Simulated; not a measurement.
# A bilayer of two GaSb sheets of the honeycomb type: two sheets slid over each other

A grid of calculations on a bilayer of two GaSb sheets of the honeycomb type (4 atoms in the cell), to see where the energy is lowest and how it rises around there.

Program: an electronic-structure code. Level of theory: DFT PBE+D3(BJ), scalar-relativistic, plane waves, PAW. These are calculated values, not measurements.

6 further runs of the same task are left out: 6 set aside as unsound or not needed.

### Step 1. The system as given

Symmetry: P3m1, No. 156, trigonal system. Conventional cell: a = 4.349 Å, b = 4.349 Å, c = 18.910 Å, α = 90.00°, β = 90.00°, γ = 120.00°. Ga (site symmetry 3m) is surrounded by 3 Sb at 2.61 Å. Around Sb (site symmetry 3m) lie 3 Ga at 2.61 Å.

Coordinates:

```
CELL_PARAMETERS angstrom
4.34917 0.00000 0.00000
-2.17458 3.76649 0.00000
0.00000 0.00000 18.91029
ATOMIC_POSITIONS crystal
Ga 0.33333 0.66667 0.27525
Sb 0.66667 0.33333 0.23797
Ga 0.00000 0.00000 0.51349
Sb 0.33333 0.66667 0.47620
```

This is the geometry at the first point of the grid.

### Step 2. The lower layer alone in the bilayer's cell

The cell repeats along c, and a dipole correction in the vacuum removes the field between the copies.

Contents of input.yaml:

```yaml
crystal:
  lattice:
    - [4.3491655765, 0.0, 0.0]
    - [-2.1745827882, 3.7664878745, 0.0]
    - [0.0, 0.0, 18.910290391]
  atoms:
    - { symbol: Ga, position: [0.3333333333, 0.6666666667, 0.2752546411] }
    - { symbol: Sb, position: [0.6666666667, 0.3333333333, 0.2379656741] }
basis:
  ecutwfc: 420
kpoints:
  mp_grid: { grid: [6, 6, 1] }
hamiltonian:
  xc: pbe
  pseudopotentials: { kind: paw, paw: { folder: soft_1 } }
  dispersion: d3bj
scf:
  occupations: { method: gaussian, width: 0.05 }
output:
  forces: true
  eigenvalues: true
efield:
  axis: 3
  dipole_correction: true
  ramp_width: 0.04
```

Started as:

```console
$ dft run input.yaml --threads 1 --pin off --max-ram 3072MiB --backend cpu --events-out ev --progress --plain --runs-dir out
```

The program printed:

```text
Warning: RAYON_NUM_THREADS=1 ignored (pool sized by the plan → 1); use --threads N
Engine: dft, aarch64-unknown-linux-gnu
Pseudopotentials: kind: paw
Pseudopotential: Ga, paw, valence charge 13, recommended cutoff 420 eV (normal), <dir>
Pseudopotential: Sb, paw, valence charge 15, recommended cutoff 420 eV (normal), <dir>
Functional definition: PBE
  parameter kappa = 0.804
  parameter beta = 0.06672455060314922
  exchange = pbe_x(kappa = kappa, mu = beta*pi^2/3)
  correlation = pbe_c(beta = beta)
Crystal: 2 atoms, lattice volume = 309.771 Å³
Basis set: ecut = 420 eV, 6069 PW (Γ), exchange–correlation on 60×60×256 points (8 copies of the dense FFT grid, shifted against one another)
Bands: 18, of which v1, the nominal top of the filled ones, is band 14 counted from 1 (13 counted from 0)
Symmetry: 6 space group operations
Space group: P3m1 (ITA 156), of the structure as read, at distance tolerance 6.8e-5 Å
k-points: 7 of 36 (time reversal used)
Non-local potential: Ga, projectors of the file, l = 0: 2, l = 1: 2, l = 2: 3, l = 3: 1
Non-local potential: Sb, projectors of the file, l = 0: 2, l = 1: 2, l = 2: 2, l = 3: 1
PAW form: soft (Blöchl's): semilocal exchange-correlation on the pseudo side does not see the compensation charge
PAW one-centre angular grid: Ga, 590 points (default); XC on 64 Gauss nodes
PAW one-centre angular grid: Sb, 590 points (default); XC on 64 Gauss nodes
Initial density: superposition of atomic densities (neutral atoms: chi_scale 0, normalization atom)
Initial wavefunctions: pseudopotential atomic-orbital guess
Functional: x = pbe(κ = 0.804, μ = 0.2195149727645171), c = pbe(β = 0.06672455060314922)
iter 1 solved again at ethr=2.13e-3 eV; its pass at ethr=3.10e-3 eV (dr2=5.96e-1 eV) is discarded
SCF iter   1: F=—  HF=-10267.550094 eV  |F-HF|=—  |Δ(HF+E_count)|=         —  Δρ=1.20e-2  dr2=5.98e-1  ethr=2.13e-3  p=-0.000 e·Å  D=-1.79e-6 V/Å  ΔV_dip=0.00 eV  dr2_dipole=1.56e-2  V_vac-E_F(+/−)=5.45/5.45 eV  ⟨swp⟩=1.0  Hψ=897  notcnv=0
efield: sawtooth ramp at fractional position 0.7366 (placed from the atoms, in the widest stretch of the axis that holds none; the zero of the levels goes with the place), width 0.0400; the density the first Hamiltonian is built on has a dipole p = -0.000 e·Å; the dipole correction subtracts the counter field D = -1.79e-6 V/Å, which shifts the + side's vacuum level by +0.00 eV against the − side's; the planar-averaged density in the ramp window peaks in size at 2.6e-6 e/Å³
preconditioner: auto → Resta (q_TF=auto, 1.828 Å⁻¹)  ε∞=1.4  [insulator: Δε(μ)=0.903 eV  Ē_g=13.633 eV  σ=0.050 eV  W_gap=1.00  n_scr=40 (ndim 8)  ℏωp=9.0 eV  f_vac=0.726  D(μ)=0.00/eV (n_scr^D=0)  ε∞_Penn≈1.4  vacuum switching on, ρ_ref=1.3e-2 e/Å³]
SCF iter   2: F=—  HF=-10267.456954 eV  |F-HF|=—  |Δ(HF+E_count)|=   9.31e-2  Δρ=6.36e-3  dr2=1.97e-1  ethr=2.13e-3  p=0.087 e·Å  D=5.10e-2 V/Å  ΔV_dip=-0.96 eV  dr2_dipole=1.90e-2  V_vac-E_F(+/−)=4.32/5.28 eV  ⟨swp⟩=4.0  Hψ=301  notcnv=0
SCF iter   3: F=—  HF=-10267.451902 eV  |F-HF|=—  |Δ(HF+E_count)|=   5.05e-3  Δρ=3.75e-3  dr2=1.43e-1  ethr=7.04e-4  p=-0.011 e·Å  D=-6.52e-3 V/Å  ΔV_dip=0.12 eV  dr2_dipole=2.38e-2  V_vac-E_F(+/−)=4.66/4.53 eV  ⟨swp⟩=4.6  Hψ=386  notcnv=0
SCF iter   4: F=—  HF=-10267.425513 eV  |F-HF|=—  |Δ(HF+E_count)|=   2.64e-2  Δρ=8.16e-4  dr2=1.43e-3  ethr=5.10e-4  p=0.047 e·Å  D=2.74e-2 V/Å  ΔV_dip=-0.52 eV  dr2_dipole=4.66e-5  V_vac-E_F(+/−)=4.15/4.67 eV  ⟨swp⟩=3.1  Hψ=229  notcnv=0
SCF iter   5: F=—  HF=-10267.425829 eV  |F-HF|=—  |Δ(HF+E_count)|=   3.16e-4  Δρ=3.81e-4  dr2=2.20e-4  ethr=5.12e-6  p=0.045 e·Å  D=2.62e-2 V/Å  ΔV_dip=-0.50 eV  dr2_dipole=1.32e-6  V_vac-E_F(+/−)=4.16/4.65 eV  ⟨swp⟩=2.0  Hψ=196  notcnv=0
SCF iter   6: F=—  HF=-10267.425897 eV  |F-HF|=—  |Δ(HF+E_count)|=   6.82e-5  Δρ=6.50e-5  dr2=9.72e-6  ethr=7.87e-7  p=0.046 e·Å  D=2.68e-2 V/Å  ΔV_dip=-0.51 eV  dr2_dipole=2.75e-11  V_vac-E_F(+/−)=4.15/4.66 eV  ⟨swp⟩=2.0  Hψ=187  notcnv=0
SCF iter   7: F=—  HF=-10267.425943 eV  |F-HF|=—  |Δ(HF+E_count)|=   4.62e-5  Δρ=1.63e-5  dr2=7.06e-7  ethr=3.47e-8  p=0.046 e·Å  D=2.68e-2 V/Å  ΔV_dip=-0.51 eV  dr2_dipole=5.30e-10  V_vac-E_F(+/−)=4.16/4.66 eV  ⟨swp⟩=2.0  Hψ=189  notcnv=0
SCF iter   8: F=-10267.425944 eV  HF=-10267.425944 eV  |F-HF|=1.28e-7  |Δ(HF+E_count)|=   9.09e-7  Δρ=5.08e-6  dr2=6.55e-8  ethr=3.57e-10  p=0.046 e·Å  D=2.68e-2 V/Å  ΔV_dip=-0.51 eV  dr2_dipole=3.97e-10  V_vac-E_F(+/−)=4.15/4.66 eV  ⟨swp⟩=9.0  Hψ=661  notcnv=0
SCF 1 converged in 8 iterations: F = -10267.425944 eV  dr2 = 6.55e-8
SCF converged after 8 iterations
Free energy (F): -10267.425944 eV
Harris-Foulkes:  -10267.425944 eV  (|F-HF|=1.28e-7)
Internal energy: -10267.425944 eV  (E = F + TS)
E sigma→0 (E₀):  -10267.425944 eV
Fermi energy:    -2.169791 eV
Dipole field:    D = 0.026784 V/Å  (p = 0.045851 e·Å, saw-weighted, corrected)
Work function:   Φ+ = 4.1548 eV   Φ− = 4.6613 eV
Levels:          The Fermi level and band energies are counted from a zero that moves with the ramp; work functions are not
--- Per-component energies (eV) ---
  E_band       = -530.756400
  E_kinetic    = 273.108901
  E_local      = -13928.136207  (includes V_loc(G=0)·N_el)
  E_nonlocal   = 295.154629
  E_hartree    = 6866.809090
  E_xc         = -160.522762
  E_vxc        = -144.358511  (∫ρ·V_xc dr)
  E_paw        = -6533.037024  (= ΣΔE_a)
  E_vpaw       = -760.161546  (= ΣTr[D̂ρ^β])
  E_aug_tail   = -0.000054  (compensation charges beyond the density's cutoff)
  E_efield     = 0.000614  (sawtooth field / dipole correction)
  E_vefield    = 0.020115  (∫n·V_field dr)
  E_ewald      = 2919.479706
  E_disp       = -0.282837  (pairwise vdW)
  E_smearing   = -0.000000  (= −TS)
  E_closure    = -0.000000  (closes the sum)
  Σ components = -10267.425944   (vs F -10267.425944, Δ=0.00e0)
--- Forces (eV/Å), atoms counted from 1 ---
  atom   1  Ga     0.00000000     0.00000000     0.00604534
  atom   2  Sb     0.00000000     0.00000000    -0.00605234
  max |Σ_I F_I| component: 7.00e-6 eV/Å
--- Band table (eV; the first three rows and the last of 7) ---
  k-point 0: bands = ["-30.6766", "-30.6766", "-30.6398", "-30.6358", "-30.6358", "-17.2019", "-17.1455", "-17.1455", "-17.0810", "-17.0810", "-12.5724", "-5.1723", "-2.6407", "-2.6407", "-1.7007", "0.2880", "1.5844", "1.5844"]
  k-point 1: bands = ["-30.6768", "-30.6756", "-30.6392", "-30.6361", "-30.6358", "-17.1973", "-17.1495", "-17.1458", "-17.0835", "-17.0765", "-12.3270", "-5.6130", "-3.9862", "-3.0841", "-0.4201", "0.3980", "1.6828", "2.3078"]
  k-point 2: bands = ["-30.6774", "-30.6735", "-30.6378", "-30.6367", "-30.6357", "-17.1876", "-17.1579", "-17.1464", "-17.0885", "-17.0671", "-11.6636", "-7.3567", "-3.7250", "-3.7225", "-0.8529", "0.0798", "2.2571", "3.1609"]
  k-point 6: bands = ["-30.6753", "-30.6744", "-30.6369", "-30.6366", "-30.6363", "-17.1734", "-17.1679", "-17.1492", "-17.0918", "-17.0614", "-10.8168", "-8.5196", "-5.4464", "-2.6872", "-1.3805", "2.0669", "3.2544", "3.7587"]
```

Wall time 4.4 s (1 thread of Arm Neoverse V2, shared host); peak memory 0.4 GiB.

Read from this run: gap on the mesh 0.94 eV; ionisation potential 4.63 eV (top face), 5.13 eV (bottom face); electron affinity 3.69 eV (top face), 4.19 eV (bottom face); dipole along +c 0.046 e·Å per cell.

Plane-averaged electrostatic potential energy of an electron across the slab, counted from the valence-band top:

z (Å), V (eV) and a bar:
```
     0.00       5.13 ##############################
     0.30       5.13 ##############################
     0.59       5.13 ##############################
     0.89       5.13 ##############################
     1.18       5.13 ##############################
     1.48       5.12 ##############################
     1.77       5.10 ##############################
     2.07       5.06 ##############################
     2.36       4.98 ##############################
     2.66       4.79 #############################
     2.95       4.39 ############################
     3.25       3.53 ##########################
     3.55       1.62 ######################
     3.84      -1.90 #############
     4.14      -5.17 ######
     4.43      -7.61 
     4.73      -7.18 #
     5.02      -4.07 ########
     5.32      -0.83 ################
     5.61       0.41 ###################
     5.91       0.96 ####################
     6.20       2.65 ########################
     6.50       3.72 ###########################
     6.80       4.20 ############################
     7.09       4.43 ############################
     7.39       4.53 #############################
     7.68       4.58 #############################
     7.98       4.61 #############################
     8.27       4.62 #############################
     8.57       4.62 #############################
     8.86       4.62 #############################
     9.16       4.62 #############################
     9.46       4.63 #############################
     9.75       4.63 #############################
    10.05       4.63 #############################
    10.34       4.63 #############################
    10.64       4.63 #############################
    10.93       4.63 #############################
```

### Step 3. Changed: n_extra_bands 32

Changes to input.yaml since step 2:

```diff
@@ -18,2 +18,3 @@
   occupations: { method: gaussian, width: 0.05 }
+  n_extra_bands: 32
 output:
```

Started as:

```console
$ dft run input.yaml --threads 1 --pin off --max-ram 3072MiB --backend cpu --events-out ev --progress --plain --runs-dir out
```

The program printed, cut to the lines that bear on the results:

```text
Warning: RAYON_NUM_THREADS=1 ignored (pool sized by the plan → 1); use --threads N
scf.n_extra_bands = 32 over 14 filled bands (N_el = 28.0): the run solves 46 bands
[...]
[... 4 set-up lines as earlier in the session ...]
[...]
Crystal: 2 atoms, lattice volume = 309.771 Å³
Basis set: ecut = 420 eV, 6069 PW (Γ), exchange–correlation on 60×60×256 points (8 copies of the dense FFT grid, shifted against one another)
Bands: 46, of which v1, the nominal top of the filled ones, is band 14 counted from 1 (13 counted from 0)
[... 2 set-up lines as earlier in the session ...]
k-points: 7 of 36 (time reversal used)
[...]
SCF iter   1: F=—  HF=-10267.550091 eV  |F-HF|=—  |Δ(HF+E_count)|=         —  Δρ=1.20e-2  dr2=5.98e-1  ethr=2.14e-3  p=-0.000 e·Å  D=-1.79e-6 V/Å  ΔV_dip=0.00 eV  dr2_dipole=1.56e-2  V_vac-E_F(+/−)=5.45/5.45 eV  ⟨swp⟩=8.3  Hψ=2653  notcnv=0  defer=5
[...]
SCF iter   8: F=-10267.425944 eV  HF=-10267.425944 eV  |F-HF|=4.70e-8  |Δ(HF+E_count)|=   5.03e-8  Δρ=5.46e-6  dr2=6.95e-8  ethr=3.57e-10  p=0.046 e·Å  D=2.68e-2 V/Å  ΔV_dip=-0.51 eV  dr2_dipole=4.20e-9  V_vac-E_F(+/−)=4.15/4.66 eV  ⟨swp⟩=17.4  Hψ=2754  notcnv=0
[...]
SCF converged after 8 iterations
Free energy (F): -10267.425944 eV
[...]
E sigma→0 (E₀):  -10267.425944 eV
Fermi energy:    -2.169713 eV
Dipole field:    D = 0.026753 V/Å  (p = 0.045799 e·Å, saw-weighted, corrected)
Work function:   Φ+ = 4.1550 eV   Φ− = 4.6609 eV
Levels:          The Fermi level and band energies are counted from a zero that moves with the ramp; work functions are not
[...]
--- Forces (eV/Å), atoms counted from 1 ---
  atom   1  Ga    -0.00000000     0.00000000     0.00603971
  atom   2  Sb    -0.00000000     0.00000000    -0.00603632
[...]
--- Band table (eV; the first three rows and the last of 7) ---
[...]
```

It took 9.2 s on 1 thread of Arm Neoverse V2, shared host; peak memory 0.46 GiB.

```csv
run,ending,energy change,gap (eV),force (eV/Å),cycles,time
step 2,converged,0,0.94,0.01,8,4.4 s
variant,converged,0.0 meV/atom,0.94,0.01,8,9.2 s
```

Energy and cycle count are those of the reference, so the change (band count) left the result and the number of cycles as they were. Cost: 9.2 s against 4.4 s.

### Step 4. Plan of the scan

Atoms count from 1 in the order of the input.

The upper layer of a bilayer is slid over the lower one; relaxed at each slide: nothing; the origin of the map has Sb4 above Ga1; the distance between the facing planes is held at 3.80 Å.

- slide of the upper layer along the first cell vector, from Sb4 above Ga1: 9 values from 0.000 to 0.889, periodic
- slide of the upper layer along the second cell vector, from Sb4 above Ga1: 9 values from 0.000 to 0.889, periodic

Nothing else is relaxed. Points are written as (first, second).

The two vectors of the plane (Å): (4.349, 0.000, 0.000); (-2.175, 3.767, 0.000).

Of the runs on the grid, 8 are shown in the steps below; the others differ only in the two coordinates.

### Step 5. Point (4/9, 2/9) of the map's two axes

Changes to input.yaml since step 2:

```diff
@@ -8,2 +8,4 @@
     - { symbol: Sb, position: [0.6666666667, 0.3333333333, 0.2379656741] }
+    - { symbol: Ga, position: [0.4444444444, 1.2222222222, 0.5134923997] }
+    - { symbol: Sb, position: [0.7777777778, 0.8888888889, 0.4762034326] }
 basis:
```

Started as:

```console
$ dft run input.yaml --threads 1 --pin off --max-ram 3072MiB --backend cpu --events-out ev --progress --plain --runs-dir out
```

The program printed, cut to the lines that bear on the results:

```text
Warning: RAYON_NUM_THREADS=1 ignored (pool sized by the plan → 1); use --threads N
[...]
[... 4 set-up lines as earlier in the session ...]
[...]
Crystal: 4 atoms, lattice volume = 309.771 Å³
Basis set: ecut = 420 eV, 6069 PW (Γ), exchange–correlation on 60×60×256 points (8 copies of the dense FFT grid, shifted against one another)
Bands: 34, of which v1, the nominal top of the filled ones, is band 28 counted from 1 (27 counted from 0)
Symmetry: 2 space group operations
Space group: Cm (ITA 8), of the structure as read, at distance tolerance 6.8e-5 Å
k-points: 13 of 36 (time reversal used)
[...]
SCF iter   1: F=—  HF=-20535.320450 eV  |F-HF|=—  |Δ(HF+E_count)|=         —  Δρ=1.68e-2  dr2=1.15e0  ethr=2.05e-3  p=0.000 e·Å  D=9.27e-8 V/Å  ΔV_dip=-0.00 eV  dr2_dipole=1.02e-1  V_vac-E_F(+/−)=5.48/5.48 eV  ⟨swp⟩=1.0  Hψ=2461  notcnv=0
[...]
SCF iter  10: F=-20535.097498 eV  HF=-20535.097498 eV  |F-HF|=6.16e-9  |Δ(HF+E_count)|=   2.49e-9  Δρ=1.96e-6  dr2=1.11e-8  ethr=1.79e-10  p=0.087 e·Å  D=5.11e-2 V/Å  ΔV_dip=-0.97 eV  dr2_dipole=2.06e-9  V_vac-E_F(+/−)=3.94/4.90 eV  ⟨swp⟩=13.8  Hψ=2097  notcnv=0
[...]
SCF converged after 10 iterations
Free energy (F): -20535.097498 eV
[...]
E sigma→0 (E₀):  -20535.097498 eV
Fermi energy:    0.056460 eV
Dipole field:    D = 0.051032 V/Å  (p = 0.087361 e·Å, saw-weighted, corrected)
Work function:   Φ+ = 3.9367 eV   Φ− = 4.9017 eV
Levels:          The Fermi level and band energies are counted from a zero that moves with the ramp; work functions are not
[...]
--- Forces (eV/Å), atoms counted from 1 ---
  atom   1  Ga     0.02885892     0.01666170     0.14271167
  atom   2  Sb     0.00210471     0.00121515     0.02119409
  atom   3  Ga     0.01481995     0.00855630    -0.00939284
  atom   4  Sb    -0.04578221    -0.02643237    -0.15446506
[...]
--- Band table (eV; the first three rows and the last of 13) ---
[...]
```

It took 14 s on 1 thread of Arm Neoverse V2, shared host; peak memory 0.46 GiB.

This gives gap on the mesh 0.48 eV (a mesh can miss band crossings, so it may be none); dipole along +c 0.087 e·Å per cell.

### Step 6. Point (2/9, 6/9) of the map's two axes

Changes to input.yaml since step 5:

```diff
@@ -8,4 +8,4 @@
     - { symbol: Sb, position: [0.6666666667, 0.3333333333, 0.2379656741] }
-    - { symbol: Ga, position: [0.4444444444, 1.2222222222, 0.5134923997] }
-    - { symbol: Sb, position: [0.7777777778, 0.8888888889, 0.4762034326] }
+    - { symbol: Ga, position: [0.2222222222, 1.6666666667, 0.5134923997] }
+    - { symbol: Sb, position: [0.5555555556, 1.3333333333, 0.4762034326] }
 basis:
```

Started as:

```console
$ dft run input.yaml --threads 1 --pin off --max-ram 3072MiB --backend cpu --events-out ev --progress --plain --runs-dir out
```

The program printed, cut to the lines that bear on the results:

```text
[...]
SCF converged after 10 iterations
Free energy (F): -20535.031869 eV
[...]
E sigma→0 (E₀):  -20535.031869 eV
Entropy (-TS):   -0.000000 eV (-0.000 meV/atom)
Fermi energy:    0.124425 eV
Dipole field:    D = 0.047043 V/Å  (p = 0.080532 e·Å, saw-weighted, corrected)
Work function:   Φ+ = 3.9319 eV   Φ− = 4.8215 eV
Levels:          The Fermi level and band energies are counted from a zero that moves with the ramp; work functions are not
[...]
--- Forces (eV/Å), atoms counted from 1 ---
  atom   1  Ga    -0.01541401    -0.00534348     0.07026772
  atom   2  Sb     0.06850934    -0.00452718    -0.04534323
  atom   3  Ga     0.03358627    -0.00595128     0.05678711
  atom   4  Sb    -0.08668156     0.01582154    -0.08163586
[...]
--- Band table (eV; the first three rows and the last of 20) ---
[...]
```

It took 22 s on 1 thread of Arm Neoverse V2, shared host; peak memory 0.5 GiB.

From the log: gap on the mesh 0.34 eV (a mesh can miss band crossings, so it may be none); dipole along +c 0.081 e·Å per cell.

### Step 7. Point (8/9, 2/9) of the map's two axes

Changes to input.yaml since step 6:

```diff
@@ -8,4 +8,4 @@
     - { symbol: Sb, position: [0.6666666667, 0.3333333333, 0.2379656741] }
-    - { symbol: Ga, position: [0.2222222222, 1.6666666667, 0.5134923997] }
-    - { symbol: Sb, position: [0.5555555556, 1.3333333333, 0.4762034326] }
+    - { symbol: Ga, position: [0.8888888889, 1.2222222222, 0.5134923997] }
+    - { symbol: Sb, position: [1.2222222222, 0.8888888889, 0.4762034326] }
 basis:
```

Started as:

```console
$ dft run input.yaml --threads 1 --pin off --max-ram 3072MiB --backend cpu --events-out ev --progress --plain --runs-dir out
```

The program printed, cut to the lines that bear on the results:

```text
Warning: RAYON_NUM_THREADS=1 ignored (pool sized by the plan → 1); use --threads N
[...]
[... 4 set-up lines as earlier in the session ...]
[...]
Crystal: 4 atoms, lattice volume = 309.771 Å³
Basis set: ecut = 420 eV, 6069 PW (Γ), exchange–correlation on 60×60×256 points (8 copies of the dense FFT grid, shifted against one another)
Bands: 34, of which v1, the nominal top of the filled ones, is band 28 counted from 1 (27 counted from 0)
Symmetry: 1 space group operations
Space group: P1 (ITA 1), of the structure as read, at distance tolerance 6.8e-5 Å
k-points: 20 of 36 (time reversal used)
[...]
SCF iter   1: F=—  HF=-20535.340491 eV  |F-HF|=—  |Δ(HF+E_count)|=         —  Δρ=1.68e-2  dr2=1.17e0  ethr=2.09e-3  p=0.000 e·Å  D=9.27e-8 V/Å  ΔV_dip=-0.00 eV  dr2_dipole=1.28e-1  V_vac-E_F(+/−)=5.47/5.47 eV  ⟨swp⟩=1.0  Hψ=3797  notcnv=0
[...]
SCF iter  10: F=-20535.114804 eV  HF=-20535.114804 eV  |F-HF|=5.05e-9  |Δ(HF+E_count)|=   2.85e-8  Δρ=2.23e-6  dr2=1.61e-8  ethr=1.79e-10  p=0.096 e·Å  D=5.63e-2 V/Å  ΔV_dip=-1.06 eV  dr2_dipole=3.37e-11  V_vac-E_F(+/−)=3.88/4.95 eV  ⟨swp⟩=13.9  Hψ=3505  notcnv=0
[...]
SCF converged after 10 iterations
Free energy (F): -20535.114804 eV
[...]
E sigma→0 (E₀):  -20535.114804 eV
Fermi energy:    0.059325 eV
Dipole field:    D = 0.056265 V/Å  (p = 0.096320 e·Å, saw-weighted, corrected)
Work function:   Φ+ = 3.8845 eV   Φ− = 4.9485 eV
Levels:          The Fermi level and band energies are counted from a zero that moves with the ramp; work functions are not
[...]
--- Forces (eV/Å), atoms counted from 1 ---
  atom   1  Ga    -0.03121857     0.01555533     0.18346963
  atom   2  Sb    -0.00661614     0.03063840     0.01497469
  atom   3  Ga    -0.01693189     0.02460743    -0.00579688
  atom   4  Sb     0.05476779    -0.07080170    -0.19262246
[...]
--- Band table (eV; the first three rows and the last of 20) ---
[...]
```

Wall time 22 s (1 thread of Arm Neoverse V2, shared host); peak memory 0.5 GiB.

Read from this run: gap on the mesh 0.39 eV (a mesh can miss band crossings, so it may be none); dipole along +c 0.096 e·Å per cell.

(Continued in part 2 of 2.)
